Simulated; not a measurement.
# Te2W: the cost of one run

Computed with an electronic-structure code (DFT PBE+D3(BJ), scalar-relativistic, plane waves, PAW, unless a step's input says otherwise).

20 further runs of the same task are left out: 20 set aside as unsound or not needed. Runs told in other sessions of the task aren't counted.

### Step 1. The structure to begin with

The structure is hexagonal, space group P-6m2 (No. 187). The conventional cell has a = 3.334 Å, b = 3.334 Å, c = 32.000 Å, α = 90.00°, β = 90.00°, γ = 120.00°. Around W (site symmetry -6m2) lie 6 Te at 2.65 Å. Te (site symmetry 3m) is surrounded by 3 W at 2.65 Å.

Structure file:

```cif
data_structure
_symmetry_space_group_name_H-M 'P 1'
_symmetry_Int_Tables_number 1
_cell_length_a 3.3340
_cell_length_b 3.3340
_cell_length_c 32.0000
_cell_angle_alpha 90.000
_cell_angle_beta 90.000
_cell_angle_gamma 120.000
_cell_volume 308.04
loop_
_atom_site_label
_atom_site_type_symbol
_atom_site_fract_x
_atom_site_fract_y
_atom_site_fract_z
_atom_site_occupancy
W1 W 0.00000 0.00000 0.50000 1
Te1 Te 0.33333 0.66667 0.55700 1
Te2 Te 0.33333 0.66667 0.44300 1
```

This is the geometry of the first run shown, built on a cell relaxed beforehand with the same method.

### Step 2. The scan

Atoms count from 1 in the order of the input.

The lattice constant and the thickness of a sheet are varied, nothing relaxed.

The axes are (1) lattice constant a of the sheet (both vectors scaled alike): 7 values from 3.334 to 3.685 Å; (2) thickness: height of Te2 above Te3, all heights scaled alike: 7 values from 3.411 to 3.885 Å.

Nothing else is relaxed. Points are written as (first, second).

### Step 3. The run at (3.334 Å, 3.648 Å)

Along c the cell is not periodic, so the sheet has no images above or below.

input.yaml

```yaml
crystal:
  lattice:
    - [3.334, 0.0, 0.0]
    - [-1.667, 2.8873286962, 0.0]
    - [0.0, 0.0, 32.0]
  atoms:
    - { symbol: W, position: [0.0, 0.0, 0.5] }
    - { symbol: Te, position: [0.3333333333, 0.6666666667, 0.557] }
    - { symbol: Te, position: [0.3333333333, 0.6666666667, 0.443] }
  periodic: [true, true, false]
basis:
  ecutwfc: 420
kpoints:
  mp_grid: { grid: [9, 9, 1] }
hamiltonian:
  xc: pbe
  pseudopotentials: { kind: paw, paw: { folder: soft_1 } }
  dispersion: d3bj
scf:
  occupations: { method: gaussian, width: 0.02 }
output:
  forces: true
  stress: true
  eigenvalues: true
```

Launch:

```
$ dft run input.yaml --threads 1 --pin off --max-ram 3072MiB --backend cpu --events-out ev --progress --plain --runs-dir out
```

Q: Estimate wall time and peak memory on 1 thread of Intel Xeon Platinum 8259CL at 2.50GHz (Skylake/Cascade Lake), shared host.

About 11 s, with a peak of 0.5 GiB.
